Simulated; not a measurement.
# Ba3P: a trial structure relaxed

Where does Ba3P go from the start given, Na3As type (P6_3/mmc, No. 194)?


Computed with an electronic-structure code (DFT PBE, scalar-relativistic, plane waves, PAW, unless a step's input says otherwise).

**1. Starting point**

Symmetry: P6_3/mmc, No. 194, hexagonal system. The conventional cell has a = 5.840 Å, b = 5.840 Å, c = 10.203 Å, α = 90.00°, β = 90.00°, γ = 120.00°. Ba (site symmetry -6m2) has 3 P at 3.37 Å and 6 Ba at 3.78 Å as nearest neighbours. Around Ba (site symmetry 3m) lie 4 P at 3.40 to 3.78 Å and 7 Ba at 3.40 to 3.78 Å. Around P (site symmetry -6m2) lie 11 Ba at 3.37 to 3.78 Å.

As a file:

```
CELL_PARAMETERS angstrom
5.84002 0.00000 0.00000
-2.92001 5.05761 0.00000
0.00000 0.00000 10.20267
ATOMIC_POSITIONS crystal
Ba 0.00000 0.00000 0.25000
Ba 0.00000 0.00000 0.75000
Ba 0.33333 0.66667 0.58330
Ba 0.66667 0.33333 0.08330
Ba 0.33333 0.66667 0.91670
Ba 0.66667 0.33333 0.41670
P 0.33333 0.66667 0.25000
P 0.66667 0.33333 0.75000
```

**2. A first look at the start**

Contents of input.yaml:

```yaml
crystal:
  lattice:
    - [5.8400247135, 0.0, 0.0]
    - [-2.9200123567, 5.0576097606, 0.0]
    - [0.0, 0.0, 10.2026673771]
  atoms:
    - { symbol: Ba, position: [0.0, 0.0, 0.25] }
    - { symbol: Ba, position: [0.0, 0.0, 0.75] }
    - { symbol: Ba, position: [0.3333333333, 0.6666666667, 0.5833] }
    - { symbol: Ba, position: [0.6666666667, 0.3333333333, 0.0833] }
    - { symbol: Ba, position: [0.3333333333, 0.6666666667, 0.9167] }
    - { symbol: Ba, position: [0.6666666667, 0.3333333333, 0.4167] }
    - { symbol: P, position: [0.3333333333, 0.6666666667, 0.25] }
    - { symbol: P, position: [0.6666666667, 0.3333333333, 0.75] }
basis:
  ecutwfc: 420
kpoints:
  mp_grid: { grid: [6, 6, 2] }
hamiltonian:
  xc: pbe
scf:
  occupations: { method: gaussian, width: 0.1 }
  lower_state_search: "off"
output:
  forces: true
  stress: true
  eigenvalues: true
```

Run with:

```
$ dft run input.yaml --threads 1 --pin off --max-ram 2560MiB --backend cpu --events-out ev --progress --plain --runs-dir out
```

Standard output (excerpt; [...] marks lines left out):

```text
[...]
SCF converged after 7 iterations
Free energy (F): -37210.883860 eV
[...]
E sigma→0 (E₀):  -37210.847225 eV
Entropy (-TS):   -0.073270 eV (-9.159 meV/atom)
Fermi energy:    9.008154 eV
[...]
--- Forces (eV/Å), atoms counted from 1 ---
  atom   1  Ba     0.00000000     0.00000000     0.00000000
  atom   2  Ba     0.00000000    -0.00000000    -0.00000000
  atom   3  Ba    -0.00000000    -0.00000000    -0.69953846
  atom   4  Ba     0.00000000     0.00000000    -0.69953846
  atom   5  Ba    -0.00000000    -0.00000000     0.69953846
  atom   6  Ba     0.00000000     0.00000000     0.69953846
  atom   7  P      0.00000000     0.00000000    -0.00000000
  atom   8  P      0.00000000    -0.00000000     0.00000000
[...]
--- Stress (GPa, compression-positive) ---
       -0.858216      -0.000000      -0.000000
       -0.000000      -0.858216      -0.000000
       -0.000000      -0.000000       0.984584
  P = ⅓ Tr σ = -0.2439 GPa (-2.439 kbar)
--- Band table (eV; the first three rows and the last of 14) ---
[...]
```

Wall time 11 s (1 thread of Arm Neoverse V2, shared host); peak memory 0.52 GiB.

From the probe: pressure -0.2 GPa, largest force 0.70 eV/Å, gap on this mesh none (metal). With stress or forces this large, a rough relaxation on a coarse mesh goes ahead of the careful one.

**3. Coarse relaxation**

input.yaml, as its differences from that of step 2:

```diff
@@ -17,3 +17,3 @@
 kpoints:
-  mp_grid: { grid: [6, 6, 2] }
+  mp_grid: { grid: [3, 3, 2] }
 hamiltonian:
@@ -27 +27,6 @@
   eigenvalues: true
+relax:
+  adjacent_minimum: "off"
+  f_tol: 0.04
+  max_steps: 70
+  cell: { stress_tol: 0.4 }
```

Run with:

```
$ dft run input.yaml --threads 1 --pin off --max-ram 2560MiB --backend cpu --events-out ev --progress --plain --runs-dir out
```

Standard output:

```text
Warning: RAYON_NUM_THREADS=1 ignored (pool sized by the plan → 1); use --threads N
Engine: dft, aarch64-unknown-linux-gnu
Pseudopotentials: kind: paw
Pseudopotential: Ba, paw, valence charge 10, recommended cutoff 420 eV (normal), Ba.paw
Pseudopotential: P, paw, valence charge 5, recommended cutoff 420 eV (normal), P.paw
Functional definition: PBE
  parameter kappa = 0.804
  parameter beta = 0.06672455060314922
  exchange = pbe_x(kappa = kappa, mu = beta*pi^2/3)
  correlation = pbe_c(beta = beta)
Crystal: 8 atoms, lattice volume = 301.352 Å³
Basis set: ecut = 420 eV, 5855 PW (Γ), exchange–correlation on 80×80×144 points (8 copies of the dense FFT grid, shifted against one another)
Bands: 43, of which v1, the nominal top of the filled ones, is band 35 counted from 1 (34 counted from 0)
Symmetry: 24 space group operations
Space group: P63/mmc (ITA 194), of the structure as read, at distance tolerance 6.7e-5 Å
k-points: 6 of 18
Non-local potential: Ba, projectors of the file, l = 0: 3, l = 1: 2, l = 2: 2, l = 3: 2
Non-local potential: P, projectors of the file, l = 0: 2, l = 1: 2, l = 2: 2
PAW form: soft (Blöchl's): semilocal exchange-correlation on the pseudo side does not see the compensation charge
PAW one-centre angular grid: Ba, 194 points (default); XC on 64 Gauss nodes
PAW one-centre angular grid: P, 110 points (default); XC on 64 Gauss nodes
Initial density: superposition of atomic densities (neutral atoms: chi_scale 0, normalization atom), corrected by the library's trained network
Initial wavefunctions: pseudopotential atomic-orbital guess
Functional: x = pbe(κ = 0.804, μ = 0.2195149727645171), c = pbe(β = 0.06672455060314922)
SCF iter   1: F=—  HF=-37210.868439 eV  |F-HF|=—  |Δ(HF+E_count)|=         —  Δρ=2.84e-3  dr2=7.28e-2  ethr=1.77e-3  ⟨swp⟩=14.8  Hψ=1930  notcnv=0
preconditioner: auto → Kerker (q_TF=auto, 2.139 Å⁻¹)  [metal: Δε(μ)=0.090 eV  Ē_g=10.672 eV  σ=0.100 eV  W_gap=0.45  n_scr=36 (ndim 8)  ℏωp=16.3 eV  f_vac=0.000  D(μ)=18.63/eV (n_scr^D=208)]
SCF iter   2: F=—  HF=-37210.857186 eV  |F-HF|=—  |Δ(HF+E_count)|=   1.13e-2  Δρ=1.51e-3  dr2=2.07e-2  ethr=1.04e-4  ⟨swp⟩=2.2  Hψ=359  notcnv=0
SCF iter   3: F=—  HF=-37210.853165 eV  |F-HF|=—  |Δ(HF+E_count)|=   4.02e-3  Δρ=4.89e-4  dr2=2.00e-3  ethr=2.96e-5  ⟨swp⟩=2.2  Hψ=347  notcnv=0
SCF iter   4: F=—  HF=-37210.852898 eV  |F-HF|=—  |Δ(HF+E_count)|=   2.67e-4  Δρ=1.18e-4  dr2=4.63e-5  ethr=2.85e-6  ⟨swp⟩=2.8  Hψ=466  notcnv=0
SCF iter   5: F=—  HF=-37210.852997 eV  |F-HF|=—  |Δ(HF+E_count)|=   9.95e-5  Δρ=2.70e-5  dr2=3.20e-6  ethr=6.61e-8  ⟨swp⟩=2.3  Hψ=463  notcnv=0
SCF iter   6: F=—  HF=-37210.852997 eV  |F-HF|=—  |Δ(HF+E_count)|=   3.18e-7  Δρ=6.57e-6  dr2=2.66e-7  ethr=4.57e-9  ⟨swp⟩=2.2  Hψ=467  notcnv=0
SCF iter   7: F=-37210.852997 eV  HF=-37210.852997 eV  |F-HF|=4.58e-10  |Δ(HF+E_count)|=   3.94e-8  Δρ=1.31e-6  dr2=9.79e-9  ethr=1.43e-10  ⟨swp⟩=13.3  Hψ=1489  notcnv=0
SCF 1 converged in 7 iterations: F = -37210.852997 eV  dr2 = 9.79e-9
relax step   1: F+E_penalty+E_count = -37210.85299740 eV  Δ(F+E_penalty+E_count) = +0.000e0 eV  max|allowed force component| = 6.419e-1 eV/Å  Δτ_max = 0.0000 Å  P = -0.157 GPa  Ω = 301.352 Å³  (7 SCF iters, dr2 threshold 1.00e-7 eV, accepted)
Crystal: 8 atoms, lattice volume = 297.843 Å³
Basis set: ecut = 420 eV, 5831 PW (Γ), exchange–correlation on 80×80×144 points (8 copies of the dense FFT grid, shifted against one another)
Initial density: handed on by an earlier stage of this run
Initial wavefunctions: those handed on with the density
iter 1 solved again at ethr=6.41e-4 eV; its pass at ethr=3.10e-3 eV (dr2=4.49e-1 eV) is discarded
SCF iter   1: F=—  HF=-37211.354562 eV  |F-HF|=—  |Δ(HF+E_count)|=         —  Δρ=6.43e-3  dr2=4.50e-1  ethr=6.41e-4  ⟨swp⟩=1.8  Hψ=1634  notcnv=0
preconditioner: auto → Kerker (q_TF=auto, 2.143 Å⁻¹)  [metal: Δε(μ)=0.015 eV  Ē_g=10.601 eV  σ=0.100 eV  W_gap=0.09  n_scr=36 (ndim 8)  ℏωp=16.4 eV  f_vac=0.000  D(μ)=10.41/eV (n_scr^D=80)]
SCF iter   2: F=—  HF=-37211.288675 eV  |F-HF|=—  |Δ(HF+E_count)|=   6.59e-2  Δρ=4.27e-3  dr2=2.18e-1  ethr=6.41e-4  ⟨swp⟩=2.0  Hψ=275  notcnv=0
SCF iter   3: F=—  HF=-37211.235471 eV  |F-HF|=—  |Δ(HF+E_count)|=   5.32e-2  Δρ=8.34e-4  dr2=2.43e-3  ethr=3.11e-4  ⟨swp⟩=3.0  Hψ=515  notcnv=0
SCF iter   4: F=—  HF=-37211.235823 eV  |F-HF|=—  |Δ(HF+E_count)|=   3.52e-4  Δρ=2.69e-4  dr2=8.35e-4  ethr=3.47e-6  ⟨swp⟩=2.7  Hψ=505  notcnv=0
SCF iter   5: F=—  HF=-37211.235703 eV  |F-HF|=—  |Δ(HF+E_count)|=   1.20e-4  Δρ=7.01e-5  dr2=1.82e-5  ethr=1.19e-6  ⟨swp⟩=2.2  Hψ=430  notcnv=0
SCF iter   6: F=—  HF=-37211.235817 eV  |F-HF|=—  |Δ(HF+E_count)|=   1.14e-4  Δρ=1.90e-5  dr2=2.42e-6  ethr=2.61e-8  ⟨swp⟩=3.0  Hψ=509  notcnv=0
SCF iter   7: F=-37211.235817 eV  HF=-37211.235817 eV  |F-HF|=5.57e-8  |Δ(HF+E_count)|=   2.90e-7  Δρ=4.31e-6  dr2=1.35e-7  ethr=1.14e-9  ⟨swp⟩=11.2  Hψ=1516  notcnv=0
SCF 2 converged in 7 iterations: F = -37211.235817 eV  dr2 = 1.35e-7
relax step   2: F+E_penalty+E_count = -37211.23581665 eV  Δ(F+E_penalty+E_count) = -3.828e-1 eV  max|allowed force component| = 4.701e-1 eV/Å  Δτ_max = 0.1291 Å  P = +0.295 GPa  Ω = 297.843 Å³  energy of the carried Pulay correction = +7.500e-5 eV  (7 SCF iters, dr2 threshold 8.00e-7 eV, accepted)
Crystal: 8 atoms, lattice volume = 304.034 Å³
Basis set: ecut = 420 eV, 5941 PW (Γ), exchange–correlation on 80×80×144 points (8 copies of the dense FFT grid, shifted against one another)
iter 1 solved again at ethr=5.08e-4 eV; its pass at ethr=3.10e-3 eV (dr2=3.56e-1 eV) is discarded
SCF iter   1: F=—  HF=-37211.568679 eV  |F-HF|=—  |Δ(HF+E_count)|=         —  Δρ=6.88e-3  dr2=3.63e-1  ethr=5.08e-4  ⟨swp⟩=1.5  Hψ=1716  notcnv=0
preconditioner: auto → Kerker (q_TF=auto, 2.136 Å⁻¹)  [metal: Δε(μ)=0.099 eV  Ē_g=10.644 eV  σ=0.100 eV  W_gap=0.48  n_scr=36 (ndim 8)  ℏωp=16.2 eV  f_vac=0.000  D(μ)=7.33/eV (n_scr^D=36)]
SCF iter   2: F=—  HF=-37211.516453 eV  |F-HF|=—  |Δ(HF+E_count)|=   5.22e-2  Δρ=4.37e-3  dr2=1.74e-1  ethr=5.08e-4  ⟨swp⟩=1.7  Hψ=339  notcnv=0
SCF iter   3: F=—  HF=-37211.473089 eV  |F-HF|=—  |Δ(HF+E_count)|=   4.34e-2  Δρ=8.00e-4  dr2=4.39e-3  ethr=2.48e-4  ⟨swp⟩=3.5  Hψ=534  notcnv=0
SCF iter   4: F=—  HF=-37211.473066 eV  |F-HF|=—  |Δ(HF+E_count)|=   2.36e-5  Δρ=2.84e-4  dr2=8.83e-4  ethr=6.28e-6  ⟨swp⟩=2.2  Hψ=404  notcnv=0
SCF iter   5: F=—  HF=-37211.472998 eV  |F-HF|=—  |Δ(HF+E_count)|=   6.79e-5  Δρ=9.58e-5  dr2=6.17e-5  ethr=1.26e-6  ⟨swp⟩=2.3  Hψ=455  notcnv=0
SCF iter   6: F=—  HF=-37211.473099 eV  |F-HF|=—  |Δ(HF+E_count)|=   1.01e-4  Δρ=2.74e-5  dr2=4.43e-6  ethr=8.81e-8  ⟨swp⟩=2.5  Hψ=453  notcnv=0
SCF iter   7: F=-37211.473099 eV  HF=-37211.473099 eV  |F-HF|=3.35e-7  |Δ(HF+E_count)|=   3.38e-7  Δρ=9.02e-6  dr2=6.83e-7  ethr=1.14e-9  ⟨swp⟩=12.5  Hψ=1756  notcnv=0
SCF 3 converged in 7 iterations: F = -37211.473099 eV  dr2 = 6.83e-7
relax step   3: F+E_penalty+E_count = -37211.47309889 eV  Δ(F+E_penalty+E_count) = -2.373e-1 eV  max|allowed force component| = 9.142e-2 eV/Å  Δτ_max = 0.1971 Å  P = +0.179 GPa  Ω = 304.034 Å³  energy of the carried Pulay correction = -5.676e-5 eV  (7 SCF iters, dr2 threshold 8.00e-7 eV, accepted)
Crystal: 8 atoms, lattice volume = 306.120 Å³
Basis set: ecut = 420 eV, 6025 PW (Γ), exchange–correlation on 80×80×144 points (8 copies of the dense FFT grid, shifted against one another)
iter 1 solved again at ethr=9.07e-6 eV; its pass at ethr=3.10e-3 eV (dr2=6.35e-3 eV) is discarded
SCF iter   1: F=—  HF=-37211.480516 eV  |F-HF|=—  |Δ(HF+E_count)|=         —  Δρ=1.05e-3  dr2=7.86e-3  ethr=9.07e-6  ⟨swp⟩=3.0  Hψ=1498  notcnv=0
preconditioner: auto → Resta (q_TF=auto, 2.133 Å⁻¹)  ε∞=3.3  [insulator: Δε(μ)=0.159 eV  Ē_g=10.596 eV  σ=0.100 eV  W_gap=0.54  n_scr=36 (ndim 8)  ℏωp=16.2 eV  f_vac=0.000  D(μ)=7.50/eV (n_scr^D=36)  ε∞_Penn≈3.3]
SCF iter   2: F=—  HF=-37211.478655 eV  |F-HF|=—  |Δ(HF+E_count)|=   1.86e-3  Δρ=5.15e-4  dr2=1.58e-3  ethr=9.07e-6  ⟨swp⟩=2.0  Hψ=322  notcnv=0
SCF iter   3: F=—  HF=-37211.478278 eV  |F-HF|=—  |Δ(HF+E_count)|=   3.77e-4  Δρ=1.38e-4  dr2=1.06e-4  ethr=2.26e-6  ⟨swp⟩=2.7  Hψ=469  notcnv=0
SCF iter   4: F=—  HF=-37211.478336 eV  |F-HF|=—  |Δ(HF+E_count)|=   5.80e-5  Δρ=4.23e-5  dr2=4.85e-6  ethr=1.51e-7  ⟨swp⟩=2.0  Hψ=410  notcnv=0
SCF iter   5: F=-37211.478337 eV  HF=-37211.478337 eV  |F-HF|=3.46e-8  |Δ(HF+E_count)|=   8.22e-7  Δρ=7.56e-6  dr2=3.17e-7  ethr=7.46e-10  ⟨swp⟩=12.2  Hψ=1729  notcnv=0
SCF 4 converged in 5 iterations: F = -37211.478337 eV  dr2 = 3.17e-7
relax step   4: F+E_penalty+E_count = -37211.47833676 eV  Δ(F+E_penalty+E_count) = -5.238e-3 eV  max|allowed force component| = 1.387e-2 eV/Å  Δτ_max = 0.0283 Å  P = -0.125 GPa  Ω = 306.120 Å³  energy of the carried Pulay correction = -1.005e-4 eV  (5 SCF iters, dr2 threshold 5.22e-7 eV, accepted)
Basis set: ecut = 420 eV, 6025 PW (Γ), exchange–correlation on 80×80×150 points (8 copies of the dense FFT grid, shifted against one another)
Initial wavefunctions: pseudopotential atomic-orbital guess (no wavefunctions were taken with the density)
iter 1 solved again at ethr=1.92e-8 eV; its pass at ethr=3.10e-3 eV (dr2=1.34e-5 eV) is discarded
SCF iter   1: F=—  HF=-37211.478931 eV  |F-HF|=—  |Δ(HF+E_count)|=         —  Δρ=3.11e-5  dr2=5.70e-7  ethr=1.92e-8  ⟨swp⟩=6.3  Hψ=2823  notcnv=0
preconditioner: auto → Resta (q_TF=auto, 2.133 Å⁻¹)  ε∞=3.3  [insulator: Δε(μ)=0.168 eV  Ē_g=10.598 eV  σ=0.100 eV  W_gap=0.58  n_scr=36 (ndim 8)  ℏωp=16.2 eV  f_vac=0.000  D(μ)=7.32/eV (n_scr^D=36)  ε∞_Penn≈3.3]
SCF iter   2: F=—  HF=-37211.478892 eV  |F-HF|=—  |Δ(HF+E_count)|=   3.98e-5  Δρ=1.65e-5  dr2=1.60e-7  ethr=8.14e-10  ⟨swp⟩=2.5  Hψ=428  notcnv=0
SCF iter   3: F=—  HF=-37211.478893 eV  |F-HF|=—  |Δ(HF+E_count)|=   9.40e-7  Δρ=1.66e-6  dr2=1.60e-8  ethr=2.28e-10  ⟨swp⟩=2.2  Hψ=434  notcnv=0
SCF iter   4: F=-37211.478893 eV  HF=-37211.478893 eV  |F-HF|=1.11e-9  |Δ(HF+E_count)|=  4.07e-10  Δρ=6.30e-7  dr2=8.25e-10  ethr=7.31e-12  ⟨swp⟩=9.2  Hψ=1247  notcnv=0
SCF 5 converged in 4 iterations: F = -37211.478893 eV  dr2 = 8.25e-10
relax step   5: F+E_penalty+E_count = -37211.47889268 eV  Δ(F+E_penalty+E_count) = -5.559e-4 eV  max|allowed force component| = 1.400e-2 eV/Å  Δτ_max = 0.0000 Å  P = -0.121 GPa  Ω = 306.120 Å³  stress off target by 1.70e-1 GPa  SCF on the basis re-selected at this cell (its energy is not comparable with the rows above)  (4 SCF iters)
basis re-selected at this cell: Δ(F+E_penalty+E_count) = -5.559e-4 eV, ΔP = +0.004 GPa vs the last step (what re-selecting the basis moved, of the pressure what is left beyond the Pulay correction that the steps carried, after the strain that the cell walked since its last selection, with what the two solves' SCF thresholds leave and, on support functions, any second-order correction that the steps lacked; it is no measure of the basis error at this ecutwfc). The dense FFT grid was sized anew with the basis: this SCF ran on 40×40×75 points, the steps before it on 40×40×72, so part of this shift can come from that change (see relax.cell in the input reference). This SCF's stress stands 1.70e-1 GPa from its target on what of the cell is left free (relax.cell.stress_tol is 4.00e-1 GPa) and its largest allowed force component is 1.40e-2 eV/Å (relax.f_tol is 4.00e-2 eV/Å): within both
SCF converged after 4 iterations
Free energy (F): -37211.478893 eV
Harris-Foulkes:  -37211.478893 eV  (|F-HF|=1.11e-9)
Internal energy: -37211.442299 eV  (E = F + TS)
E sigma→0 (E₀):  -37211.460596 eV
Entropy (-TS):   -0.036594 eV (-4.574 meV/atom)
Fermi energy:    8.898461 eV
--- Per-component energies (eV) ---
  E_band       = -297.711917
  E_kinetic    = 1151.182477
  E_local      = -1845.560324  (includes V_loc(G=0)·N_el)
  E_nonlocal   = 410.527912
  E_hartree    = 575.892381
  E_xc         = -1131.243894
  E_vxc        = -935.851138  (∫ρ·V_xc dr)
  E_paw        = -32494.011595  (= ΣΔE_a)
  E_vpaw       = -229.795885  (= ΣTr[D̂ρ^β])
  E_aug_tail   = -0.000004  (compensation charges beyond the density's cutoff)
  E_ewald      = -3878.229250
  E_smearing   = -0.036594  (= −TS)
  E_closure    = 0.000000  (closes the sum)
  Σ components = -37211.478893   (vs F -37211.478893, Δ=0.00e0)
--- Forces (eV/Å), atoms counted from 1 ---
  atom   1  Ba    -0.00000000    -0.00000000    -0.00000000
  atom   2  Ba     0.00000000     0.00000000     0.00000000
  atom   3  Ba    -0.00000000    -0.00000000    -0.01399962
  atom   4  Ba     0.00000000     0.00000000    -0.01399962
  atom   5  Ba    -0.00000000    -0.00000000     0.01399962
  atom   6  Ba     0.00000000     0.00000000     0.01399962
  atom   7  P      0.00000000     0.00000000     0.00000000
  atom   8  P     -0.00000000    -0.00000000    -0.00000000
  max |Σ_I F_I| component: 9.25e-17 eV/Å
--- Stress (GPa, compression-positive) ---
       -0.169841      -0.000000      -0.000000
       -0.000000      -0.169841      -0.000000
       -0.000000      -0.000000      -0.024431
  P = ⅓ Tr σ = -0.1214 GPa (-1.214 kbar)
--- Band table (eV; the first three rows and the last of 6) ---
  k-point 0: bands = ["-20.1947", "-20.1724", "-19.8797", "-19.8548", "-19.5247", "-19.5224", "-5.8394", "-5.8394", "-5.7886", "-5.7886", "-5.4891", "-5.3749", "-5.3120", "-5.1767", "-5.1356", "-5.1356", "-4.8491", "-4.8491", "-4.8475", "-4.8475", "-4.7361", "-4.6032", "-4.6032", "-4.5926", "-0.7467", "-0.4519", "6.0324", "6.0324", "6.3692", "6.5661", "6.5661", "6.8798", "7.2561", "8.5342", "8.5342", "8.7636", "8.8777", "9.2229", "9.2229", "9.5069", "9.6461", "9.6461", "10.1370"]
  k-point 1: bands = ["-20.1840", "-20.1840", "-19.8669", "-19.8669", "-19.5235", "-19.5235", "-5.8155", "-5.8155", "-5.8155", "-5.8155", "-5.4367", "-5.4367", "-5.2401", "-5.2401", "-5.0437", "-5.0437", "-5.0437", "-5.0437", "-4.6725", "-4.6725", "-4.6725", "-4.6725", "-4.6688", "-4.6688", "-0.5875", "-0.5875", "6.2633", "6.2633", "6.2633", "6.2633", "6.3800", "6.3800", "7.9839", "7.9839", "8.8803", "8.8803", "8.8803", "8.8803", "9.6016", "9.6016", "9.9280", "9.9280", "9.9280"]
  k-point 2: bands = ["-20.1240", "-20.1067", "-19.9408", "-19.9234", "-19.5299", "-19.5291", "-5.9660", "-5.9328", "-5.8751", "-5.8310", "-5.5686", "-5.4317", "-5.4066", "-5.1223", "-5.0893", "-4.9927", "-4.8996", "-4.8252", "-4.8101", "-4.7469", "-4.6616", "-4.6565", "-4.5567", "-4.5159", "-0.4885", "-0.3771", "6.0006", "6.3456", "6.4014", "6.4643", "6.6877", "6.9410", "8.1337", "8.4911", "8.7871", "9.0724", "9.1749", "9.1793", "9.5762", "9.7349", "9.8439", "9.9278", "10.0051"]
  k-point 5: bands = ["-20.0300", "-20.0300", "-20.0159", "-20.0159", "-19.5324", "-19.5324", "-6.0114", "-6.0114", "-5.7666", "-5.7666", "-5.7308", "-5.7308", "-5.1882", "-5.1882", "-4.9898", "-4.9898", "-4.8364", "-4.8364", "-4.7523", "-4.7523", "-4.6832", "-4.6832", "-4.5049", "-4.5049", "-0.3417", "-0.3417", "6.2296", "6.2296", "6.3229", "6.3229", "6.9863", "6.9863", "8.1443", "8.1443", "8.7121", "8.7121", "9.5121", "9.5121", "10.1295", "10.1295", "10.2963", "10.2963", "10.5521"]
--- Relaxed structure (4 steps of the walk, 4 accepted, 1 SCFs on fresh bases) ---
  F+E_penalty+E_count = -37211.47889268 eV   max|allowed force component| = 1.400e-2 eV/Å   (the final SCF, on the basis selected at the relaxed cell)
  cell:  # Å, volume = 306.1195 Å³
    - [5.714831674401802, -2.8248663852364275e-11, -5.592113866532125e-34]
    - [-2.857415837176437, 4.949189408398044, -3.0154382699187986e-34]
    - [-2.344694641458937e-33, -1.1723473207294689e-33, 10.823146761127356]
  atoms:
    - { symbol: Ba, position: [7.865002593344268e-34, 9.821426622500424e-34, 0.25] }
    - { symbol: Ba, position: [-9.802008867391749e-34, -8.583831668470234e-34, 0.75] }
    - { symbol: Ba, position: [0.33333333333333337, 0.6666666666666667, 0.5540955688347785] }
    - { symbol: Ba, position: [0.6666666666666666, 0.33333333333333337, 0.05409556883477859] }
    - { symbol: Ba, position: [0.33333333333333337, 0.6666666666666667, 0.9459044311652214] }
    - { symbol: Ba, position: [0.6666666666666666, 0.33333333333333337, 0.4459044311652215] }
    - { symbol: P, position: [0.33333333333333337, 0.6666666666666667, 0.25] }
    - { symbol: P, position: [0.6666666666666666, 0.33333333333333337, 0.75] }
```

Wall time 27 s (1 thread of Arm Neoverse V2, shared host); peak memory 0.5 GiB.

Relaxation path:

```csv
step,energy from step 1 (eV/cell),largest force component (eV/Å),pressure (GPa),volume (Å³)
1,0.0000,0.6419,-0.16,301.35
2,-0.3828,0.4701,0.29,297.84
3,-0.6201,0.0914,0.18,304.03
4,-0.6253,0.0139,-0.13,306.12
5,-0.6259,0.0140,-0.12,306.12
```

Step 1 is the start. Step 5 repeats the geometry before it on a plane-wave basis chosen anew for that cell, so its energy need not be comparable with the rows above.

|  | before | after | change |
| --- | --- | --- | --- |
| a (Å) | 5.840 | 5.715 | -2.1 % |
| b (Å) | 5.840 | 5.715 | -2.1 % |
| c (Å) | 10.203 | 10.823 | +6.1 % |
| volume (Å³/atom) | 37.67 | 38.26 | +1.6 % |
| shortest distance (Å) | 3.372 | 3.291 | -2.4 % |
| space group (0.01 Å) | P6_3/mmc | P6_3/mmc | same |

The run keeps the 24 symmetry operations of the start, so it could not have lowered the symmetry.

[end of part 1 of 3]
